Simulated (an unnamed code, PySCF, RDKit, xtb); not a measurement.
# CH4MoO2S2: ranking a sample of isomers, part 2 of 2

Which of a sample of isomers of CH4MoO2S2 is the most stable in the gas at 298.15 K, and what are its properties? The sample is small against all isomers, and the most stable one of this formula need not be in it. One structure proposed beforehand is put among the starts (marked given), to see whether the search confirms or beats it.

xtb, the unnamed code and PySCF; isolated molecules. The steps go on from the part before.

## Step 10: c954 at MP2/def2-TZVPP

The input, input.yaml:

```yaml
basis:
  gaussian:
    orbitals: def2-TZVPP
crystal:
  periodic: [false, false, false]
  atoms:
    - {symbol: C, position_ang: [-0.129454, -2.021234, -0.190551]}
    - {symbol: Mo, position_ang: [-0.052650, 1.010538, 0.226343]}
    - {symbol: O, position_ang: [0.175363, -0.678509, -0.427515]}
    - {symbol: O, position_ang: [0.776014, 2.242786, -0.881418]}
    - {symbol: S, position_ang: [-2.120423, 1.412134, 0.372336]}
    - {symbol: S, position_ang: [0.752147, 1.102802, 2.176515]}
    - {symbol: H, position_ang: [-1.222210, -2.169057, -0.178443]}
    - {symbol: H, position_ang: [0.308776, -2.629399, -0.996761]}
    - {symbol: H, position_ang: [0.291300, -2.344141, 0.776274]}
    - {symbol: H, position_ang: [0.809523, 3.203785, -0.811512]}
correlation:
  method: mp2
  frozen_orbitals: {O: 1, C: 1, S: 5, H: 0, Mo: 0}
```

Launch:

```
$ dft run input.yaml --threads 2 --pin off --max-ram 6090MiB --events-out events.jsonl --progress --plain --runs-dir runs
```

What it wrote:

```text
Warning: RAYON_NUM_THREADS=2 ignored (pool sized by the plan → 2); use --threads N
Functional definition: HF
  name "HF"
  exchange = exact_x
  correlation = 0
1782 factors; integrals over basis functions are off by at most 1.0e-3 eV
mean field evaluation 1: about -28636.8307 eV, gradient 6.4e1 eV
mean field evaluation 2: about -28637.3281 eV, gradient 6.4e1 eV
mean field evaluation 4: about -28644.8509 eV, gradient 1.4e1 eV
mean field evaluation 8: about -28645.3116 eV, gradient 1.4e0 eV
mean field evaluation 16: about -28645.3205 eV, gradient 2.2e-6 eV
mean field -28645.32047142 eV, -1052.6961108291 hartree, gradient 2.5e-6 eV, S^2 0.000000; 2 other end points of the search recorded, 0 dependent functions left out
13 core orbitals not correlated: weight in the atoms' cores, before any rotation towards them, 1.000 or more for the frozen orbitals, at most 0.000 for the correlated occupied ones
reference -28645.32047142 eV, -1052.6961108291 hartree; 23, 23 occupied and 253, 253 virtual orbitals, 1782 factors
second order -44.46666801 eV of doubles, -0.00000000 eV of singles
Total energy: -28689.78713943 eV, -1054.3302307381 hartree
```

Wall time 8.7 s (2 threads of AMD EPYC 9R45 (Zen 5), shared host); peak memory 0.86 GiB.

## Step 11: c954t at CCSD(T)/def2-SVP

The input, input.yaml:

```yaml
crystal:
  periodic: [false, false, false]
  atoms:
    - {symbol: C, position_ang: [-0.136024, -2.029708, -0.179855]}
    - {symbol: Mo, position_ang: [0.082474, 0.963062, -0.008636]}
    - {symbol: O, position_ang: [0.272941, -0.757647, -0.613247]}
    - {symbol: O, position_ang: [0.832836, 2.366321, -0.965581]}
    - {symbol: S, position_ang: [-1.989913, 1.334002, 0.603511]}
    - {symbol: S, position_ang: [0.478638, 1.065432, 2.145362]}
    - {symbol: H, position_ang: [-1.235975, -2.081831, -0.127865]}
    - {symbol: H, position_ang: [0.230357, -2.780864, -0.896155]}
    - {symbol: H, position_ang: [0.277908, -2.246065, 0.818726]}
    - {symbol: H, position_ang: [0.775146, 3.297006, -0.710989]}
basis:
  gaussian:
    orbitals: def2-SVP
magnetization:
  spin_polarized: true
  initial_magnetization: 2
correlation:
  method: ccsd_t
  frozen_orbitals: {O: 1, C: 1, S: 5, H: 0, Mo: 0}
scf:
  omitted_lower_state_checks: [cluster_reference]
```

Launch:

```
$ dft run input.yaml --threads 2 --pin off --max-ram 6090MiB --events-out events.jsonl --progress --plain --runs-dir runs
```

What it wrote, shortened:

```text
Warning: RAYON_NUM_THREADS=2 ignored (pool sized by the plan → 2); use --threads N
[... 2 set-up lines as earlier in the session ...]
[...]
1256 factors; integrals over basis functions are off by at most 1.3e-3 eV
[...]
mean field -28630.65910250 eV, -1052.1573154590 hartree, gradient 5.5e-6 eV, S^2 2.047764; 10 other end points of the search recorded, 0 dependent functions left out
13 core orbitals not correlated: weight in the atoms' cores, before any rotation towards them, 1.000 or more for the frozen orbitals, at most 0.000 for the correlated occupied ones
reference -28630.65910250 eV, -1052.1573154590 hartree; 24, 22 occupied and 92, 94 virtual orbitals, 1256 factors
second order -31.05652358 eV of doubles, -0.00000000 eV of singles
cycle   1  -29.41257349 eV  change     1.6e0 eV  update   2.9e-1
[...]
cycle  16  -31.33346919 eV  change    1.4e-5 eV  update   1.9e-5
perturbative correction -1.53370519 eV, -0.0563626261 hartree
Total energy: -28663.52627688 eV, -1053.3651618393 hartree
Checks for a lower state left out: cluster_reference
```

Run time: 91 s. Hardware: 2 threads of AMD EPYC 9R45 (Zen 5), shared host; peak memory 2.3 GiB.

For c954, c518 the log finds that unrestricted Hartree-Fock orbitals lie lower, a sign to watch the closed-shell reference there.

## Step 12: The ranking

Energies in kcal/mol from c954; G adds the thermal terms to the CCSD(T)/def2-SVP + MP2/def2-TZVPP - MP2/def2-SVP energy. The columns left of the relaxed level are at the tight-binding geometries.

```
label                          SMILES     spin  r2SCAN-D4/def2-SVP  PBE0-D4/def2-SVP  HF/def2-SVP  MP2/def2-SVP  CCSD(T)/def2-SVP + MP2/def2-TZVPP - MP2/def2-SVP     G  share at equilibrium     T1
 c954        C[O][Mo]([OH])(=[S])=[S]  singlet                 0.0               0.0          0.0           0.0                                               0.0   0.0               100.0 %  0.024
 c518  [CH3][Mo]1([OH])([S])[O][S]1 ‡  singlet                38.9              42.7         52.5          50.5                                              32.3  32.2               < 0.1 %  0.027
c954t        C[O][Mo]([OH])(=[S])=[S]  triplet                43.6              31.7         -0.1          67.6                                              34.3  34.4               < 0.1 %  0.034
```

‡ marks the bonded skeleton alone, with all bonds drawn single: no Lewis structure was assigned that passes a check against the bond lengths.

Lowest found: c954, `C[O][Mo]([OH])(=[S])=[S]`, a singlet. Bond lengths: C1–O3 1.397 Å, Mo2–O3 1.825 Å, Mo2–O4 1.853 Å, Mo2–S5 2.111 Å, Mo2–S6 2.112 Å, C1–H7 1.103 Å, C1–H8 1.101 Å, C1–H9 1.103 Å, O4–H10 0.964 Å. Some angles: C1–O3–Mo2 143.2°, O3–Mo2–O4 110.2°, O3–Mo2–S5 108.8°, O3–Mo2–S6 108.9°, O4–Mo2–S5 110.7°, O4–Mo2–S6 110.7°, S5–Mo2–S6 107.5°, O3–C1–H7 110.3°, O3–C1–H8 108.7°, O3–C1–H9 110.3°.

```xyz
10

C    -0.1295   -2.0212   -0.1906
Mo   -0.0527    1.0105    0.2263
O     0.1754   -0.6785   -0.4275
O     0.7760    2.2428   -0.8814
S    -2.1204    1.4121    0.3723
S     0.7521    1.1028    2.1765
H    -1.2222   -2.1691   -0.1784
H     0.3088   -2.6294   -0.9968
H     0.2913   -2.3441    0.7763
H     0.8095    3.2038   -0.8115
```

## Step 13: Density, orbitals and dipole (PBE0/def2-SVPD)

The input, input.yaml:

```yaml
crystal:
  periodic: [false, false, false]
  atoms:
    - symbol: C
      position_ang: [-0.129454, -2.021234, -0.190551]
    - symbol: Mo
      position_ang: [-0.052650, 1.010538, 0.226343]
    - symbol: O
      position_ang: [0.175363, -0.678509, -0.427515]
    - symbol: O
      position_ang: [0.776014, 2.242786, -0.881418]
    - symbol: S
      position_ang: [-2.120423, 1.412134, 0.372336]
    - symbol: S
      position_ang: [0.752147, 1.102802, 2.176515]
    - symbol: H
      position_ang: [-1.222210, -2.169057, -0.178443]
    - symbol: H
      position_ang: [0.308776, -2.629399, -0.996761]
    - symbol: H
      position_ang: [0.291300, -2.344141, 0.776274]
    - symbol: H
      position_ang: [0.809523, 3.203785, -0.811512]
basis:
  gaussian: {orbitals: def2-SVPD}
hamiltonian: {xc: pbe0}
output: {forces: true, orbitals: {seedname: orbitals}}
```

Launch:

```
$ dft run input.yaml --threads 2 --pin off --max-ram 6090MiB --events-out events.jsonl --progress --plain --runs-dir runs
```

What it wrote, shortened:

```text
Warning: RAYON_NUM_THREADS=2 ignored (pool sized by the plan → 2); use --threads N
[... 2 set-up lines as earlier in the session ...]
[...]
1778 factors; integrals over basis functions are off by at most 1.2e-3 eV
[...]
mean field -28703.15689361 eV, -1054.8215601416 hartree, gradient 2.2e-5 eV, S^2 0.000000; 0 other end points of the search recorded, 0 dependent functions left out
[...]
reference -28703.15693660 eV, -1054.8215617215 hartree; 36, 36 occupied and 150, 150 virtual orbitals, 1778 factors
Total energy: -28703.15693660 eV, -1054.8215617215 hartree
Atom 0 at    -0.129454    -2.021234    -0.190551 Å, force    -0.043294    -0.137465     0.042887 eV/Å
Atom 1 at    -0.052650     1.010538     0.226343 Å, force    -0.112342    -0.023737     0.169675 eV/Å
Atom 2 at     0.175363    -0.678509    -0.427515 Å, force     0.046026    -0.087681    -0.088272 eV/Å
Atom 3 at     0.776014     2.242786    -0.881418 Å, force     0.110580     0.269677    -0.130218 eV/Å
Atom 4 at    -2.120423     1.412134     0.372336 Å, force    -0.056175     0.005530     0.001122 eV/Å
Atom 5 at     0.752147     1.102802     2.176515 Å, force     0.024653    -0.004922     0.052293 eV/Å
Atom 6 at    -1.222210    -2.169057    -0.178443 Å, force     0.047769     0.025478    -0.001658 eV/Å
Atom 7 at     0.308776    -2.629399    -0.996761 Å, force    -0.005769     0.042193     0.017688 eV/Å
Atom 8 at     0.291300    -2.344141     0.776274 Å, force    -0.013835     0.032890    -0.040444 eV/Å
Atom 9 at     0.809523     3.203785    -0.811512 Å, force     0.002388    -0.121961    -0.023072 eV/Å
Dipole moment:     0.140950    -0.227790    -0.284848 e Å
```

Run time: 4.5 s. Hardware: 2 threads of AMD EPYC 9R45 (Zen 5), shared host; peak memory 0.62 GiB.

## Step 14: Electronic excitations (TD-PBE0/def2-SVPD)

An in-house driver calls PySCF's response routines at TD-PBE0/def2-SVPD; it has no typed input.

What it wrote:

```text
coarse grid: 46232 points
cycle   1  E = -1054.6008109485  dE = -7.297e+00  |g| = 1.024e+00  |ddm| = 5.396e+00
cycle   2  E = -1053.8708266059  dE =  7.300e-01  |g| = 2.102e+00  |ddm| = 2.653e+00
cycle   3  E = -1054.7770685421  dE = -9.062e-01  |g| = 3.965e-01  |ddm| = 1.907e+00
cycle   4  E = -1054.8069495121  dE = -2.988e-02  |g| = 2.461e-01  |ddm| = 7.445e-01
cycle   5  E = -1054.8145965403  dE = -7.647e-03  |g| = 1.699e-01  |ddm| = 4.105e-01
cycle   6  E = -1054.8214645603  dE = -6.868e-03  |g| = 2.837e-02  |ddm| = 2.131e-01
cycle   7  E = -1054.8216242593  dE = -1.597e-04  |g| = 1.234e-02  |ddm| = 3.290e-02
cycle   8  E = -1054.8216549955  dE = -3.074e-05  |g| = 1.949e-03  |ddm| = 1.302e-02
cycle   9  E = -1054.8216559161  dE = -9.205e-07  |g| = 3.854e-04  |ddm| = 3.488e-03
final grid: 93008 points
cycle  10  E = -1054.8215988074  dE =  1.458e-07  |g| = 8.539e-04  |ddm| = 3.759e-03
cycle  11  E = -1054.8215973966  dE =  1.411e-06  |g| = 2.237e-03  |ddm| = 4.239e-03
cycle  12  E = -1054.8215990394  dE = -1.643e-06  |g| = 1.510e-04  |ddm| = 3.128e-03
cycle  13  E = -1054.8215990445  dE = -5.071e-09  |g| = 8.566e-05  |ddm| = 2.411e-04
cycle  14  E = -1054.8215990460  dE = -1.552e-09  |g| = 2.944e-05  |ddm| = 1.043e-04
cycle  15  E = -1054.8215990463  dE = -2.060e-10  |g| = 1.006e-05  |ddm| = 4.067e-05
converged SCF energy = -1054.8215990463

Static polarisability (au): isotropic 109.245, principal 91.565 108.152 128.019

Singlet excitations
state   eV       nm        f      main configurations
  1   2.8094    441.3   0.00134   H->L+1 0.98
  2   2.9035    427.0   0.02423   H->L 0.89
  3   3.2503    381.5   0.00001   H-1->L 0.98
  4   3.6136    343.1   0.00162   H-2->L 0.98
  5   3.8076    325.6   0.00000   H->L+2 0.97
  6   3.9614    313.0   0.00939   H-1->L+1 0.73, H-3->L 0.16, H->L+4 0.08
  7   4.1712    297.2   0.00286   H-2->L+1 0.52, H->L+3 0.45
  8   4.3360    285.9   0.00092   H->L+4 0.59, H-3->L 0.37

Triplet excitations (Tamm-Dancoff, eV): 2.0453 2.5538 2.9693
```

The roots found:

```
excited state  energy (eV)  strength
            1        2.809    0.0013
            2        2.904    0.0242
            3        3.250    0.0000
            4        3.614    0.0016
            5        3.808    0.0000
            6        3.961    0.0094
            7        4.171    0.0029
            8        4.336    0.0009
```

## Step 15: The cation at the same geometry (PBE0/def2-SVPD)

The input, input.yaml:

```yaml
crystal:
  periodic: [false, false, false]
  atoms:
    - {symbol: C, position_ang: [-0.129454, -2.021234, -0.190551]}
    - {symbol: Mo, position_ang: [-0.052650, 1.010538, 0.226343]}
    - {symbol: O, position_ang: [0.175363, -0.678509, -0.427515]}
    - {symbol: O, position_ang: [0.776014, 2.242786, -0.881418]}
    - {symbol: S, position_ang: [-2.120423, 1.412134, 0.372336]}
    - {symbol: S, position_ang: [0.752147, 1.102802, 2.176515]}
    - {symbol: H, position_ang: [-1.222210, -2.169057, -0.178443]}
    - {symbol: H, position_ang: [0.308776, -2.629399, -0.996761]}
    - {symbol: H, position_ang: [0.291300, -2.344141, 0.776274]}
    - {symbol: H, position_ang: [0.809523, 3.203785, -0.811512]}
basis:
  gaussian: {orbitals: def2-SVPD}
total_charge: 1
magnetization: {spin_polarized: true, initial_magnetization: 1}
hamiltonian: {xc: pbe0}
```

Launch:

```
$ dft run input.yaml --threads 2 --pin off --max-ram 6090MiB --events-out events.jsonl --progress --plain --runs-dir runs
```

What it wrote:

```text
Warning: RAYON_NUM_THREADS=2 ignored (pool sized by the plan → 2); use --threads N
[... 2 set-up lines as earlier in the session ...]
  parameter a = 0.25
  parameter kappa = 0.804
  parameter beta = 0.06672455060314922
  exchange = (1 - a)*pbe_x(kappa = kappa, mu = beta*pi^2/3) + a*exact_x
  correlation = pbe_c(beta = beta)
1687 factors; their error is unknown
mean field evaluation 1: about -28672.9030 eV, gradient 7.1e1 eV
mean field evaluation 2: about -28469.4056 eV, gradient 2.0e2 eV
mean field evaluation 4: about -28674.3993 eV, gradient 6.8e1 eV
mean field evaluation 8: about -28694.1466 eV, gradient 5.5e-1 eV
mean field evaluation 16: about -28694.3459 eV, gradient 1.0e-2 eV
mean field evaluation 32: about -28694.3346 eV, gradient 1.2e0 eV
mean field -28694.34589615 eV, -1054.4977619573 hartree, gradient 4.6e-5 eV, S^2 0.820402; 4 other end points of the search recorded, 0 dependent functions left out
reference -28694.34594631 eV, -1054.4977638008 hartree; 36, 35 occupied and 150, 151 virtual orbitals, 1687 factors
Total energy: -28694.34594631 eV, -1054.4977638008 hartree
```

Run time: 10 s. Hardware: 2 threads of AMD EPYC 9R45 (Zen 5), shared host; peak memory 0.87 GiB.

Difference from the parent: 8.81 eV.

## Step 16: The anion at the same geometry (PBE0/def2-SVPD)

input.yaml: that of step 15 with these lines changed.

```diff
@@ -14,5 +14,11 @@
 basis:
-  gaussian: {orbitals: def2-SVPD}
-total_charge: 1
-magnetization: {spin_polarized: true, initial_magnetization: 1}
-hamiltonian: {xc: pbe0}
+  gaussian:
+    orbitals: def2-SVPD
+total_charge: -1
+magnetization:
+  spin_polarized: true
+  initial_magnetization: 1
+hamiltonian:
+  xc: pbe0
+scf:
+  lower_state_search: "off"
```

Launch:

```
$ dft run input.yaml --threads 2 --pin off --max-ram 6090MiB --events-out events.jsonl --progress --plain --runs-dir runs
```

What it wrote, shortened:

```text
Warning: RAYON_NUM_THREADS=2 ignored (pool sized by the plan → 2); use --threads N
[... 2 set-up lines as earlier in the session ...]
[...]
1687 factors; their error is unknown
[...]
mean field -28704.66713027 eV, -1054.8770603154 hartree, gradient 1.0e-5 eV, S^2 0.756517; 0 other end points of the search recorded, 0 dependent functions left out
reference -28704.66717042 eV, -1054.8770617905 hartree; 37, 36 occupied and 149, 150 virtual orbitals, 1687 factors
Total energy: -28704.66717042 eV, -1054.8770617905 hartree
Checks for a lower state left out: stability, starts, cluster_reference, orbital_swaps, neighbouring_geometries, increment
```

It took 6 s on 2 threads of AMD EPYC 9R45 (Zen 5), shared host; peak memory 0.75 GiB.

Parent less the species with the added electron: 1.51 eV.

## Step 17: The triplet at the same geometry (PBE0/def2-SVPD)

input.yaml: that of step 16 with these lines changed.

```diff
@@ -14,11 +14,4 @@
 basis:
-  gaussian:
-    orbitals: def2-SVPD
-total_charge: -1
-magnetization:
-  spin_polarized: true
-  initial_magnetization: 1
-hamiltonian:
-  xc: pbe0
-scf:
-  lower_state_search: "off"
+  gaussian: {orbitals: def2-SVPD}
+magnetization: {spin_polarized: true, initial_magnetization: 2}
+hamiltonian: {xc: {name: PBE0}}
```

Launch:

```
$ dft run input.yaml --threads 2 --pin off --max-ram 6090MiB --events-out events.jsonl --progress --plain --runs-dir runs
```

What it wrote, shortened:

```text
Warning: RAYON_NUM_THREADS=2 ignored (pool sized by the plan → 2); use --threads N
[... 7 set-up lines as earlier in the session ...]
1687 factors; their error is unknown
mean field evaluation 1: about -28691.5409 eV, gradient 4.9e1 eV
mean field evaluation 2: about -28617.2066 eV, gradient 1.3e2 eV
mean field evaluation 4: about -28700.8193 eV, gradient 7.7e0 eV
mean field evaluation 8: about -28701.0986 eV, gradient 2.8e-1 eV
mean field evaluation 16: about -28701.2940 eV, gradient 3.8e-3 eV
mean field evaluation 32: about -28701.2940 eV, gradient 5.7e-5 eV
mean field -28701.29403309 eV, -1054.7531012802 hartree, gradient 2.4e-5 eV, S^2 2.013909; 6 other end points of the search recorded, 0 dependent functions left out
reference -28701.29407685 eV, -1054.7531028882 hartree; 37, 35 occupied and 149, 151 virtual orbitals, 1687 factors
Total energy: -28701.29407685 eV, -1054.7531028882 hartree
```

Wall time 13 s (2 threads of AMD EPYC 9R45 (Zen 5), shared host); peak memory 0.87 GiB.

It lies 1.86 eV above the singlet.

## Step 18: What came out

What follows sums up all 2 parts.

```
                                           quantity                                                                  value
                             lowest structure found                                      C[O][Mo]([OH])(=[S])=[S], singlet
                                      next finalist     [CH3][Mo]1([OH])([S])[O][S]1 ‡, singlet, 32.2 kcal/mol higher in G
          share at equilibrium, among the finalists                                                                100.0 %
                                             funnel  9 starts, 5 minima at GFN2-xTB, 7 screening runs, 3 relaxed, 3 ranked
                     dipole moment (PBE0/def2-SVPD)                                                                 1.88 D
                       HOMO energy (PBE0/def2-SVPD)                                                               -7.05 eV
                       LUMO energy (PBE0/def2-SVPD)                                                               -3.06 eV
                     HOMO–LUMO gap (PBE0/def2-SVPD)                                                                3.99 eV
              lowest excitation (TD-PBE0/def2-SVPD)                                                    2.81 eV (f = 0.001)
       strongest of the states computed, same level                                                    2.90 eV (f = 0.024)
lowest triplet excitation, same level, Tamm-Dancoff                                                                2.05 eV
                         vertical ionisation energy                                                                8.81 eV
                         vertical electron affinity                                                                1.51 eV
                      vertical triplet less singlet                                                               +1.86 eV
```

What this shows: The search ends on `C[O][Mo]([OH])(=[S])=[S]`. The margin of 32.2 kcal/mol over the next finalist is beyond the usual error of the last level; it says nothing of structures that weren't ranked. r2SCAN-D4/def2-SVP, PBE0-D4/def2-SVP and MP2/def2-SVP already put its bonding pattern lowest among the structures in one piece; HF/def2-SVP favours the triplet C[O][Mo]([OH])(=[S])=[S]. A large T1 diagnostic among the finalists warns that one reference determinant may not suffice. It concerns: the winner; the finalist [CH3][Mo]1([OH])([S])[O][S]1 ‡ (singlet). Spin-orbit coupling, which matters for elements this heavy, is left out. The structure proposed beforehand is the winner. The search is not exhaustive (a finite list of starts, one conformer a finalist), so a lower isomer can't be ruled out. Only 1 drawn pattern was tried, so whole families of isomers are missing, and the result ranks this sample alone. The lowest isomer need not be the one that is made and kept in a bottle, which depends on barriers.

‡ marks the bonded skeleton alone, with all bonds drawn single: no Lewis structure was assigned that passes a check against the bond lengths.
